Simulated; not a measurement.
**Al2BiB4: one candidate structure**

Aim: relax Al2BiB4 from this start, K2NiF4 type (I4/mmm, No. 139), and see where it ends.

Program: an electronic-structure code. Level of theory: DFT PBE, scalar-relativistic, plane waves, PAW. These are calculated values, not measurements.

**1. The system as given**

The structure is tetragonal, space group I4/mmm (No. 139). The conventional cell has a = 3.700 Å, b = 3.700 Å, c = 12.068 Å, α = 90.00°, β = 90.00°, γ = 90.00°. Around Al (site symmetry 4mm) lie 9 B at 2.42 to 2.62 Å. B (site symmetry mmm) is surrounded by 2 Bi at 1.85 Å and 4 Al at 2.56 Å. B (site symmetry 4mm) is surrounded by 1 Bi at 1.85 Å and 5 Al at 2.42 to 2.62 Å. Bi (site symmetry 4/mmm) is surrounded by 6 B at 1.85 Å.

As a file:

```cif
data_structure
_symmetry_space_group_name_H-M 'P 1'
_symmetry_Int_Tables_number 1
_cell_length_a 6.5769
_cell_length_b 6.5769
_cell_length_c 6.5769
_cell_angle_alpha 147.323
_cell_angle_beta 147.323
_cell_angle_gamma 46.885
_cell_volume 82.62
loop_
_atom_site_label
_atom_site_type_symbol
_atom_site_fract_x
_atom_site_fract_y
_atom_site_fract_z
_atom_site_occupancy
Al1 Al 0.35377 0.35377 0.00000 1
Al2 Al 0.64623 0.64623 0.00000 1
B1 B 0.50000 0.00000 0.50000 1
B2 B 0.00000 0.50000 0.50000 1
B3 B 0.15331 0.15331 0.00000 1
B4 B 0.84669 0.84669 0.00000 1
Bi1 Bi 0.00000 0.00000 0.00000 1
```

**2. Quick check of gap, pressure and forces**

Input file input.yaml:

```yaml
crystal:
  lattice:
    - [-1.8501314525, 1.8501314525, 6.034019549]
    - [1.8501314525, -1.8501314525, 6.034019549]
    - [1.8501314525, 1.8501314525, -6.034019549]
  atoms:
    - { symbol: Al, position: [0.35377, 0.35377, 0.0] }
    - { symbol: Al, position: [0.64623, 0.64623, 0.0] }
    - { symbol: B, position: [0.5, 0.0, 0.5] }
    - { symbol: B, position: [0.0, 0.5, 0.5] }
    - { symbol: B, position: [0.15331, 0.15331, 0.0] }
    - { symbol: B, position: [0.84669, 0.84669, 0.0] }
    - { symbol: Bi, position: [0.0, 0.0, 0.0] }
basis:
  ecutwfc: 420
kpoints:
  mp_grid: { grid: [8, 8, 8] }
hamiltonian:
  xc: pbe
scf:
  occupations: { method: gaussian, width: 0.1 }
  lower_state_search: "off"
output:
  forces: true
  stress: true
  eigenvalues: true
```

On the command line:

```bash
> dft run input.yaml --threads 1 --pin off --max-ram 2560MiB --backend cpu --events-out ev --progress --plain --runs-dir out
```

The program printed, cut to the lines that bear on the results:

```text
[...]
SCF converged after 7 iterations
Free energy (F): -14068.128888 eV
[...]
E sigma→0 (E₀):  -14068.123632 eV
Entropy (-TS):   -0.010511 eV (-1.502 meV/atom)
Fermi energy:    11.256557 eV
[...]
--- Forces (eV/Å), atoms counted from 1 ---
  atom   1  Al     0.00000000     0.00000000    -1.96731629
  atom   2  Al    -0.00000000     0.00000000     1.96731629
  atom   3  B     -0.00000000     0.00000000     0.00000000
  atom   4  B      0.00000000    -0.00000000    -0.00000000
  atom   5  B     -0.00000000    -0.00000000    12.05851898
  atom   6  B      0.00000000    -0.00000000   -12.05851898
  atom   7  Bi     0.00000000     0.00000000     0.00000000
[...]
--- Stress (GPa, compression-positive) ---
       82.281073       0.000000      -0.000000
        0.000000      82.281073       0.000000
       -0.000000       0.000000      82.905136
  P = ⅓ Tr σ = 82.4891 GPa (824.891 kbar)
--- Band table (eV; the first three rows and the last of 59) ---
  k-point 0: bands = ["-14.7595", "-14.7566", "-13.8238", "-13.8238", "-13.8159", "-7.0503", "0.1800", "3.2233", "3.4243", "3.4243", "7.9212", "8.4939", "9.5754", "10.0589", "10.0589", "10.2453", "10.8834", "11.6554", "11.6554", "12.6137", "12.6137", "13.3750", "13.9536", "18.4086"]
[...]
```

Run time: 7.6 s. Hardware: 1 thread of Arm Neoverse V1, shared host; peak memory 0.38 GiB.

Read-out: pressure 82.5 GPa, largest force 12.06 eV/Å, gap on this mesh none (metal). With stress or forces this large, a rough relaxation on a coarse mesh goes ahead of the careful one.

**3. A loose first relaxation**

Edit input.yaml of step 2 so:

```diff
@@ -16,3 +16,3 @@
 kpoints:
-  mp_grid: { grid: [8, 8, 8] }
+  mp_grid: { grid: [6, 6, 6] }
 hamiltonian:
@@ -26 +26,6 @@
   eigenvalues: true
+relax:
+  adjacent_minimum: "off"
+  f_tol: 0.04
+  max_steps: 70
+  cell: { stress_tol: 0.4 }
```

On the command line:

```bash
> dft run input.yaml --threads 1 --pin off --max-ram 2560MiB --backend cpu --events-out ev --progress --plain --runs-dir out
```

The program printed:

```text
Warning: RAYON_NUM_THREADS=1 ignored (pool sized by the plan → 1); use --threads N
basis.fft_grid_basis auto: the FFT boxes are laid along the combinations [[1, 0, 1], [0, 1, 1], [0, 0, 1]] of the cell's own vectors, 3.700, 3.700 and 6.577 Å long. The dense box has 25×25×45 points. Along the cell's own vectors, as sized, it would have 45×45×45, 3.24 times as many. Of the 16 symmetry operations that the crystal satisfies within crystal.symmetry.tolerance (time reversal apart; of a slab, those that keep its plane) the dense box along the cell's own vectors carries 16, and the one as laid loses 12 of those. basis.fft_grid_basis: typed keeps the cell's own vectors: state it where this run's energies or levels are differenced outside the engine with another run's, or held beside a run that keeps those vectors.
Engine: dft, aarch64-unknown-linux-gnu
Pseudopotentials: kind: paw
Pseudopotential: Al, paw, valence charge 3, recommended cutoff 420 eV (normal), Al.paw
Pseudopotential: B, paw, valence charge 3, recommended cutoff 420 eV (normal), B.paw
Pseudopotential: Bi, paw, valence charge 15, recommended cutoff 420 eV (normal), Bi.paw
Functional definition: PBE
  parameter kappa = 0.804
  parameter beta = 0.06672455060314922
  exchange = pbe_x(kappa = kappa, mu = beta*pi^2/3)
  correlation = pbe_c(beta = beta)
Crystal: 7 atoms, lattice volume = 82.617 Å³
Basis set: ecut = 420 eV, 1609 PW (Γ), FFT grids on a1+a3, a2+a3, a3, exchange–correlation on 50×50×90 points (8 copies of the dense FFT grid, shifted against one another)
Bands: 24, of which v1, the nominal top of the filled ones, is band 17 counted from 1 (16 counted from 0)
Symmetry: 16 space group operations
Space group: I4/mmm (ITA 139), of the structure as read, at distance tolerance 4.4e-5 Å
k-points: 30 of 216
Non-local potential: Al, projectors of the file, l = 0: 2, l = 1: 2, l = 2: 1
Non-local potential: B, projectors of the file, l = 0: 2, l = 1: 2, l = 2: 1
Non-local potential: Bi, projectors of the file, l = 0: 2, l = 1: 2, l = 2: 2, l = 3: 2
PAW form: soft (Blöchl's): semilocal exchange-correlation on the pseudo side does not see the compensation charge
PAW one-centre angular grid: Al, 110 points (default); XC on 64 Gauss nodes
PAW one-centre angular grid: B, 110 points (default); XC on 64 Gauss nodes
PAW one-centre angular grid: Bi, 590 points (default); XC on 64 Gauss nodes
Initial density: superposition of atomic densities (neutral atoms: chi_scale 0, normalization atom), corrected by the library's trained network
Initial wavefunctions: pseudopotential atomic-orbital guess
Functional: x = pbe(κ = 0.804, μ = 0.2195149727645171), c = pbe(β = 0.06672455060314922)
SCF iter   1: F=—  HF=-14067.940156 eV  |F-HF|=—  |Δ(HF+E_count)|=         —  Δρ=1.27e-2  dr2=1.54e-1  ethr=1.77e-3  ⟨swp⟩=8.5  Hψ=4390  notcnv=0
preconditioner: auto → Kerker (q_TF=auto, 2.341 Å⁻¹)  [metal: Δε(μ)=0.082 eV  Ē_g=8.623 eV  σ=0.100 eV  W_gap=0.39  n_scr=20 (ndim 8)  ℏωp=19.6 eV  f_vac=0.000  D(μ)=2.81/eV (n_scr^D=24)]
SCF iter   2: F=—  HF=-14067.928192 eV  |F-HF|=—  |Δ(HF+E_count)|=   1.20e-2  Δρ=7.68e-3  dr2=5.66e-2  ethr=4.66e-4  ⟨swp⟩=1.3  Hψ=983  notcnv=0  defer=2
SCF iter   3: F=—  HF=-14067.920770 eV  |F-HF|=—  |Δ(HF+E_count)|=   7.42e-3  Δρ=6.63e-4  dr2=3.87e-4  ethr=1.71e-4  ⟨swp⟩=2.4  Hψ=944  notcnv=0  defer=2
SCF iter   4: F=—  HF=-14067.920795 eV  |F-HF|=—  |Δ(HF+E_count)|=   2.55e-5  Δρ=1.93e-4  dr2=4.64e-5  ethr=1.17e-6  ⟨swp⟩=2.9  Hψ=1236  notcnv=0  defer=2
SCF iter   5: F=—  HF=-14067.920793 eV  |F-HF|=—  |Δ(HF+E_count)|=   2.62e-6  Δρ=3.60e-5  dr2=1.97e-6  ethr=1.40e-7  ⟨swp⟩=2.4  Hψ=1032  notcnv=0  defer=2
SCF iter   6: F=—  HF=-14067.920793 eV  |F-HF|=—  |Δ(HF+E_count)|=   2.30e-7  Δρ=1.18e-5  dr2=1.75e-7  ethr=5.98e-9  ⟨swp⟩=2.2  Hψ=1032  notcnv=0  defer=2
SCF iter   7: F=-14067.920793 eV  HF=-14067.920793 eV  |F-HF|=1.36e-8  |Δ(HF+E_count)|=   1.63e-8  Δρ=2.79e-6  dr2=2.17e-8  ethr=3.03e-10  ⟨swp⟩=12.3  Hψ=4276  notcnv=0
SCF 1 converged in 7 iterations: F = -14067.920793 eV  dr2 = 2.17e-8
relax step   1: F+E_penalty+E_count = -14067.92079262 eV  Δ(F+E_penalty+E_count) = +0.000e0 eV  max|allowed force component| = 1.184e1 eV/Å  Δτ_max = 0.0000 Å  P = +84.326 GPa  Ω = 82.617 Å³  (7 SCF iters, dr2 threshold 1.00e-7 eV, accepted)
Crystal: 7 atoms, lattice volume = 93.185 Å³
Basis set: ecut = 420 eV, 1889 PW (Γ), FFT grids on a1+a3, a2+a3, a3, exchange–correlation on 50×50×90 points (8 copies of the dense FFT grid, shifted against one another)
Initial density: handed on by an earlier stage of this run
Initial wavefunctions: those handed on with the density
iter 1 solved again at ethr=2.17e-3 eV; its pass at ethr=3.10e-3 eV (dr2=7.15e-1 eV) is discarded
SCF iter   1: F=—  HF=-14074.901277 eV  |F-HF|=—  |Δ(HF+E_count)|=         —  Δρ=2.27e-2  dr2=7.14e-1  ethr=2.17e-3  ⟨swp⟩=1.1  Hψ=5082  notcnv=0
preconditioner: auto → Kerker (q_TF=auto, 2.295 Å⁻¹)  [metal: Δε(μ)=0.030 eV  Ē_g=7.885 eV  σ=0.100 eV  W_gap=0.17  n_scr=24 (ndim 8)  ℏωp=18.4 eV  f_vac=0.000  D(μ)=4.42/eV (n_scr^D=32)]
SCF iter   2: F=—  HF=-14074.731174 eV  |F-HF|=—  |Δ(HF+E_count)|=   1.70e-1  Δρ=1.15e-2  dr2=1.86e-1  ethr=2.16e-3  ⟨swp⟩=2.1  Hψ=960  notcnv=0
SCF iter   3: F=—  HF=-14074.675929 eV  |F-HF|=—  |Δ(HF+E_count)|=   5.52e-2  Δρ=1.64e-3  dr2=3.81e-3  ethr=5.62e-4  ⟨swp⟩=2.9  Hψ=1276  notcnv=0
SCF iter   4: F=—  HF=-14074.675798 eV  |F-HF|=—  |Δ(HF+E_count)|=   1.31e-4  Δρ=5.64e-4  dr2=4.50e-4  ethr=1.15e-5  ⟨swp⟩=2.1  Hψ=1144  notcnv=0
SCF iter   5: F=—  HF=-14074.675704 eV  |F-HF|=—  |Δ(HF+E_count)|=   9.35e-5  Δρ=1.75e-4  dr2=1.00e-4  ethr=1.36e-6  ⟨swp⟩=2.0  Hψ=943  notcnv=0
SCF iter   6: F=—  HF=-14074.675701 eV  |F-HF|=—  |Δ(HF+E_count)|=   3.17e-6  Δρ=6.06e-5  dr2=5.89e-6  ethr=3.03e-7  ⟨swp⟩=1.8  Hψ=814  notcnv=0
SCF iter   7: F=—  HF=-14074.675701 eV  |F-HF|=—  |Δ(HF+E_count)|=   6.33e-8  Δρ=1.88e-5  dr2=8.47e-7  ethr=2.12e-9  ⟨swp⟩=9.5  Hψ=4011  notcnv=0
SCF iter   8: F=-14074.675701 eV  HF=-14074.675701 eV  |F-HF|=6.54e-9  |Δ(HF+E_count)|=   9.87e-9  Δρ=4.73e-6  dr2=3.21e-8  ethr=2.12e-9  ⟨swp⟩=4.7  Hψ=2263  notcnv=0
SCF 2 converged in 8 iterations: F = -14074.675701 eV  dr2 = 3.21e-8
relax step   2: F+E_penalty+E_count = -14074.67570125 eV  Δ(F+E_penalty+E_count) = -6.755e0 eV  max|allowed force component| = 5.678e0 eV/Å  Δτ_max = 0.1427 Å  P = +44.534 GPa  Ω = 93.185 Å³  energy of the carried Pulay correction = -1.124e-2 eV  (8 SCF iters, dr2 threshold 7.00e-7 eV, accepted)
Crystal: 7 atoms, lattice volume = 102.289 Å³
Basis set: ecut = 420 eV, 2001 PW (Γ), FFT grids on a1+a3, a2+a3, a3, exchange–correlation on 50×50×90 points (8 copies of the dense FFT grid, shifted against one another)
iter 1 solved again at ethr=1.15e-3 eV; its pass at ethr=3.10e-3 eV (dr2=3.80e-1 eV) is discarded
SCF iter   1: F=—  HF=-14078.131665 eV  |F-HF|=—  |Δ(HF+E_count)|=         —  Δρ=1.49e-2  dr2=3.81e-1  ethr=1.15e-3  ⟨swp⟩=1.0  Hψ=5055  notcnv=0
preconditioner: auto → Kerker (q_TF=auto, 2.259 Å⁻¹)  [metal: Δε(μ)=0.101 eV  Ē_g=7.424 eV  σ=0.100 eV  W_gap=0.47  n_scr=24 (ndim 8)  ℏωp=17.6 eV  f_vac=0.000  D(μ)=2.63/eV (n_scr^D=12)]
SCF iter   2: F=—  HF=-14078.051391 eV  |F-HF|=—  |Δ(HF+E_count)|=   8.03e-2  Δρ=7.67e-3  dr2=9.20e-2  ethr=1.15e-3  ⟨swp⟩=2.0  Hψ=939  notcnv=0
SCF iter   3: F=—  HF=-14078.026692 eV  |F-HF|=—  |Δ(HF+E_count)|=   2.47e-2  Δρ=1.29e-3  dr2=1.95e-3  ethr=2.79e-4  ⟨swp⟩=2.3  Hψ=1165  notcnv=0
SCF iter   4: F=—  HF=-14078.026485 eV  |F-HF|=—  |Δ(HF+E_count)|=   2.08e-4  Δρ=3.20e-4  dr2=1.30e-4  ethr=5.92e-6  ⟨swp⟩=2.2  Hψ=1089  notcnv=0
SCF iter   5: F=—  HF=-14078.026463 eV  |F-HF|=—  |Δ(HF+E_count)|=   2.13e-5  Δρ=8.00e-5  dr2=1.52e-5  ethr=3.94e-7  ⟨swp⟩=2.0  Hψ=933  notcnv=0
SCF iter   6: F=-14078.026463 eV  HF=-14078.026463 eV  |F-HF|=5.32e-8  |Δ(HF+E_count)|=   2.07e-7  Δρ=2.16e-5  dr2=5.81e-7  ethr=2.12e-9  ⟨swp⟩=7.2  Hψ=4147  notcnv=0
SCF 3 converged in 6 iterations: F = -14078.026463 eV  dr2 = 5.81e-7
relax step   3: F+E_penalty+E_count = -14078.02646344 eV  Δ(F+E_penalty+E_count) = -3.351e0 eV  max|allowed force component| = 3.162e0 eV/Å  Δτ_max = 0.1199 Å  P = +24.028 GPa  Ω = 102.289 Å³  energy of the carried Pulay correction = -1.990e-2 eV  (6 SCF iters, dr2 threshold 7.00e-7 eV, accepted)
[... from here on, the SCF cycles and remarks between the steps are left out ...]
relax step   4: F+E_penalty+E_count = -14079.97126858 eV  Δ(F+E_penalty+E_count) = -1.945e0 eV  max|allowed force component| = 1.453e0 eV/Å  Δτ_max = 0.1459 Å  P = +11.016 GPa  Ω = 110.789 Å³  energy of the carried Pulay correction = -2.726e-2 eV  (6 SCF iters, dr2 threshold 7.00e-7 eV, accepted)
relax step   5: F+E_penalty+E_count = -14081.06636835 eV  Δ(F+E_penalty+E_count) = -1.095e0 eV  max|allowed force component| = 8.533e-1 eV/Å  Δτ_max = 0.1950 Å  P = +4.047 GPa  Ω = 115.594 Å³  energy of the carried Pulay correction = -3.115e-2 eV  (7 SCF iters, dr2 threshold 7.00e-7 eV, accepted)
relax step   6: F+E_penalty+E_count = -14081.56354572 eV  Δ(F+E_penalty+E_count) = -4.972e-1 eV  max|allowed force component| = 3.837e-1 eV/Å  Δτ_max = 0.1911 Å  P = +2.152 GPa  Ω = 116.757 Å³  energy of the carried Pulay correction = -3.206e-2 eV  (7 SCF iters, dr2 threshold 7.00e-7 eV, accepted)
relax step   7: F+E_penalty+E_count = -14081.58650823 eV  Δ(F+E_penalty+E_count) = -2.296e-2 eV  max|allowed force component| = 9.456e-2 eV/Å  Δτ_max = 0.0380 Å  P = -1.527 GPa  Ω = 121.911 Å³  energy of the carried Pulay correction = -3.599e-2 eV  (6 SCF iters, dr2 threshold 7.00e-7 eV, accepted)
relax step   8: F+E_penalty+E_count = -14081.60775255 eV  Δ(F+E_penalty+E_count) = -2.124e-2 eV  max|allowed force component| = 1.884e-2 eV/Å  Δτ_max = 0.0118 Å  P = +0.010 GPa  Ω = 119.827 Å³  energy of the carried Pulay correction = -3.442e-2 eV  (6 SCF iters, dr2 threshold 7.00e-7 eV, accepted)
relax step   9: F+E_penalty+E_count = -14081.83981954 eV  Δ(F+E_penalty+E_count) = -2.321e-1 eV  max|allowed force component| = 1.757e-2 eV/Å  Δτ_max = 0.0000 Å  P = +1.888 GPa  Ω = 119.827 Å³  stress off target by 2.70e0 GPa  SCF on the basis re-selected at this cell (its energy is not comparable with the rows above)  (7 SCF iters)
relax step  10: F+E_penalty+E_count = -14081.86707758 eV  Δ(F+E_penalty+E_count) = -2.726e-2 eV  max|allowed force component| = 1.791e-2 eV/Å  Δτ_max = 0.0042 Å  P = +0.427 GPa  Ω = 122.453 Å³  energy of the carried Pulay correction = -1.580e-3 eV  (6 SCF iters, dr2 threshold 7.00e-7 eV, accepted)
relax step  11: F+E_penalty+E_count = -14081.86839774 eV  Δ(F+E_penalty+E_count) = -1.320e-3 eV  max|allowed force component| = 1.951e-2 eV/Å  Δτ_max = 0.0032 Å  P = +0.024 GPa  Ω = 123.254 Å³  energy of the carried Pulay correction = -2.105e-3 eV  (6 SCF iters, dr2 threshold 7.00e-7 eV, accepted)
iter 1 solved again at ethr=6.17e-8 eV; its pass at ethr=3.10e-3 eV (dr2=2.04e-5 eV) is discarded
SCF iter   1: F=—  HF=-14081.870293 eV  |F-HF|=—  |Δ(HF+E_count)|=         —  Δρ=1.17e-4  dr2=6.39e-7  ethr=6.17e-8  ⟨swp⟩=4.0  Hψ=5891  notcnv=0
preconditioner: auto → Kerker (q_TF=auto, 2.190 Å⁻¹)  [metal: Δε(μ)=0.021 eV  Ē_g=6.757 eV  σ=0.100 eV  W_gap=0.12  n_scr=24 (ndim 8)  ℏωp=16.0 eV  f_vac=0.000  D(μ)=4.67/eV (n_scr^D=32)]
SCF iter   2: F=—  HF=-14081.870434 eV  |F-HF|=—  |Δ(HF+E_count)|=   1.42e-4  Δρ=5.94e-5  dr2=1.62e-7  ethr=1.94e-9  ⟨swp⟩=2.0  Hψ=1044  notcnv=0
iter 3 did not close the SCF: its close was put off for the readings that it lacked (scf_convergence_deferred on its scf_iter line)
SCF iter   3: F=-14081.870471 eV  HF=-14081.870471 eV  |F-HF|=4.50e-8  |Δ(HF+E_count)|=   3.66e-5  Δρ=2.71e-6  dr2=2.13e-9  ethr=4.90e-10  ⟨swp⟩=2.0  Hψ=1070  notcnv=0
iter 4 did not close the SCF: its close was put off for the readings that it lacked (scf_convergence_deferred on its scf_iter line)
SCF iter   4: F=-14081.870471 eV  HF=-14081.870471 eV  |F-HF|=7.28e-11  |Δ(HF+E_count)|=   4.59e-8  Δρ=3.84e-7  dr2=1.80e-10  ethr=6.45e-12  ⟨swp⟩=2.0  Hψ=1071  notcnv=0
iter 5 did not close the SCF: its close was put off for the readings that it lacked (scf_convergence_deferred on its scf_iter line)
SCF iter   5: F=-14081.870471 eV  HF=-14081.870471 eV  |F-HF|=1.09e-11  |Δ(HF+E_count)|=  1.04e-10  Δρ=9.82e-8  dr2=2.59e-11  ethr=1.00e-12  ⟨swp⟩=1.1  Hψ=732  notcnv=0
SCF iter   6: F=-14081.870471 eV  HF=-14081.870471 eV  |F-HF|=7.28e-12  |Δ(HF+E_count)|=  1.46e-11  Δρ=2.95e-8  dr2=2.08e-12  ethr=1.00e-12  ⟨swp⟩=2.2  Hψ=1812  notcnv=0
SCF 12 converged in 6 iterations: F = -14081.870471 eV  dr2 = 2.08e-12
relax step  12: F+E_penalty+E_count = -14081.87047109 eV  Δ(F+E_penalty+E_count) = -2.073e-3 eV  max|allowed force component| = 1.923e-2 eV/Å  Δτ_max = 0.0000 Å  P = +0.017 GPa  Ω = 123.254 Å³  stress off target by 6.05e-2 GPa  SCF on the basis re-selected at this cell (its energy is not comparable with the rows above)  (6 SCF iters)
basis re-selected at this cell: Δ(F+E_penalty+E_count) = -2.073e-3 eV, ΔP = -0.006 GPa vs the last step (what re-selecting the basis moved, of the pressure what is left beyond the Pulay correction that the steps carried, after the strain that the cell walked since its last selection, with what the two solves' SCF thresholds leave and, on support functions, any second-order correction that the steps lacked; it is no measure of the basis error at this ecutwfc). This SCF's stress stands 6.05e-2 GPa from its target on what of the cell is left free (relax.cell.stress_tol is 4.00e-1 GPa) and its largest allowed force component is 1.92e-2 eV/Å (relax.f_tol is 4.00e-2 eV/Å): within both
SCF converged after 6 iterations
Free energy (F): -14081.870471 eV
Harris-Foulkes:  -14081.870471 eV  (|F-HF|=7.28e-12)
Internal energy: -14081.847120 eV  (E = F + TS)
E sigma→0 (E₀):  -14081.858796 eV
Entropy (-TS):   -0.023351 eV (-3.336 meV/atom)
Fermi energy:    6.162262 eV
--- Per-component energies (eV) ---
  E_band       = -132.882244
  E_kinetic    = 504.994620
  E_local      = -2275.745718  (includes V_loc(G=0)·N_el)
  E_nonlocal   = 640.714201
  E_hartree    = 819.926874
  E_xc         = -344.656022
  E_vxc        = -335.809811  (∫ρ·V_xc dr)
  E_paw        = -11914.308724  (= ΣΔE_a)
  E_vpaw       = -306.888864  (= ΣTr[D̂ρ^β])
  E_aug_tail   = -0.000449  (compensation charges beyond the density's cutoff)
  E_ewald      = -1512.771902
  E_smearing   = -0.023351  (= −TS)
  E_closure    = -0.000000  (closes the sum)
  Σ components = -14081.870471   (vs F -14081.870471, Δ=0.00e0)
--- Forces (eV/Å), atoms counted from 1 ---
  atom   1  Al    -0.00000000    -0.00000000    -0.01923081
  atom   2  Al     0.00000000    -0.00000000     0.01923081
  atom   3  B      0.00000000     0.00000000     0.00000000
  atom   4  B      0.00000000     0.00000000     0.00000000
  atom   5  B     -0.00000000    -0.00000000     0.00931682
  atom   6  B     -0.00000000     0.00000000    -0.00931682
  atom   7  Bi    -0.00000000     0.00000000     0.00000000
  max |Σ_I F_I| component: 3.82e-17 eV/Å
--- Stress (GPa, compression-positive) ---
        0.056362       0.000000      -0.000000
        0.000000       0.056362       0.000000
        0.000000       0.000000      -0.060488
  P = ⅓ Tr σ = 0.0174 GPa (0.174 kbar)
--- Band table (eV; the first three rows and the last of 30) ---
  k-point 0: bands = ["-16.9603", "-16.7976", "-16.7759", "-16.7164", "-16.7164", "-7.1385", "-0.7784", "0.1865", "0.7320", "1.0399", "1.0399", "1.3899", "1.7755", "5.4094", "5.4094", "5.8137", "5.8137", "6.5990", "7.2342", "7.4232", "8.6511", "9.0872", "9.0872", "10.4753"]
  k-point 1: bands = ["-16.9584", "-16.7963", "-16.7791", "-16.7177", "-16.7177", "-6.8974", "-1.3515", "-0.4157", "-0.1711", "0.3042", "1.1450", "3.4509", "3.8140", "3.8165", "4.5191", "6.2229", "6.3441", "6.9966", "7.1922", "7.3442", "7.8974", "9.1439", "9.6247", "9.8746"]
  k-point 2: bands = ["-16.9546", "-16.7939", "-16.7859", "-16.7204", "-16.7203", "-6.3412", "-2.1279", "-1.5142", "-0.0537", "0.0381", "1.2899", "1.8057", "3.6437", "5.9014", "5.9438", "6.0423", "6.5498", "7.3497", "7.6534", "7.8402", "7.9119", "8.6972", "9.2092", "11.0560"]
  k-point 29: bands = ["-16.9603", "-16.7975", "-16.7759", "-16.7163", "-16.7163", "-7.0740", "-1.9886", "0.0261", "0.9534", "0.9534", "1.7493", "2.7628", "3.2654", "4.8056", "5.0650", "5.7364", "5.7364", "6.3172", "6.3172", "6.8318", "8.6516", "8.6516", "8.7592", "9.5753"]
--- Relaxed structure (10 steps of the walk, 10 accepted, 2 SCFs on fresh bases) ---
  F+E_penalty+E_count = -14081.87047109 eV   max|allowed force component| = 1.923e-2 eV/Å   (the final SCF, on the basis selected at the relaxed cell)
  cell:  # Å, volume = 123.2535 Å³
    - [-2.28714337793693, 2.28714337793693, 5.890504947975798]
    - [2.28714337793693, -2.28714337793693, 5.890504947975798]
    - [2.28714337793693, 2.28714337793693, -5.890504947975798]
  atoms:
    - { symbol: Al, position: [0.3933403843547509, 0.3933403843547509, -2.9411298705967533e-33] }
    - { symbol: Al, position: [0.606659615645249, 0.606659615645249, -3.344960089842224e-33] }
    - { symbol: B, position: [0.5, -1.1499621185445454e-18, 0.5] }
    - { symbol: B, position: [-1.1499621185445425e-18, 0.5, 0.5] }
    - { symbol: B, position: [0.21435762017875193, 0.21435762017875193, 6.364686029138478e-33] }
    - { symbol: B, position: [0.7856423798212481, 0.7856423798212481, 7.90267383199112e-33] }
    - { symbol: Bi, position: [-1.1499621185445429e-18, -1.1499621185445448e-18, -1.9526596396694308e-33] }
```

Run time: 59 s. Hardware: 1 thread of Arm Neoverse V1, shared host; peak memory 0.41 GiB.

Relaxation path:

| step | E - E(step 1) (eV/cell) | largest force component (eV/Å) | pressure (GPa) | volume (Å³) |
| --- | --- | --- | --- | --- |
| 1 | 0.0000 | 11.8404 | 84.33 | 82.62 |
| 2 | -6.7549 | 5.6778 | 44.53 | 93.19 |
| 3 | -10.1057 | 3.1616 | 24.03 | 102.29 |
| 4 | -12.0505 | 1.4530 | 11.02 | 110.79 |
| 5 | -13.1456 | 0.8533 | 4.05 | 115.59 |
| 6 | -13.6428 | 0.3837 | 2.15 | 116.76 |
| 7 | -13.6657 | 0.0946 | -1.53 | 121.91 |
| 8 | -13.6870 | 0.0188 | 0.01 | 119.83 |
| 9 | -13.9190 | 0.0176 | 1.89 | 119.83 |
| 10 | -13.9463 | 0.0179 | 0.43 | 122.45 |
| 11 | -13.9476 | 0.0195 | 0.02 | 123.25 |
| 12 | -13.9497 | 0.0192 | 0.02 | 123.25 |

Step 1 is the start. Steps 9, 12 each repeat the geometry before them on a plane-wave basis chosen anew, so the energy can jump there without any move.

Lengths and angles in the start's conventional setting:

|  | before | after | change |
| --- | --- | --- | --- |
| a (Å) | 3.700 | 4.574 | +23.6 % |
| b (Å) | 3.700 | 4.574 | +23.6 % |
| c (Å) | 12.068 | 11.781 | -2.4 % |
| volume (Å³/atom) | 11.80 | 17.61 | +49.2 % |
| shortest distance (Å) | 1.850 | 2.109 | +14.0 % |
| space group (0.01 Å) | I4/mmm | I4/mmm | same |

The run keeps the 16 symmetry operations of the start, so it could not have lowered the symmetry.

[end of part 1 of 2]
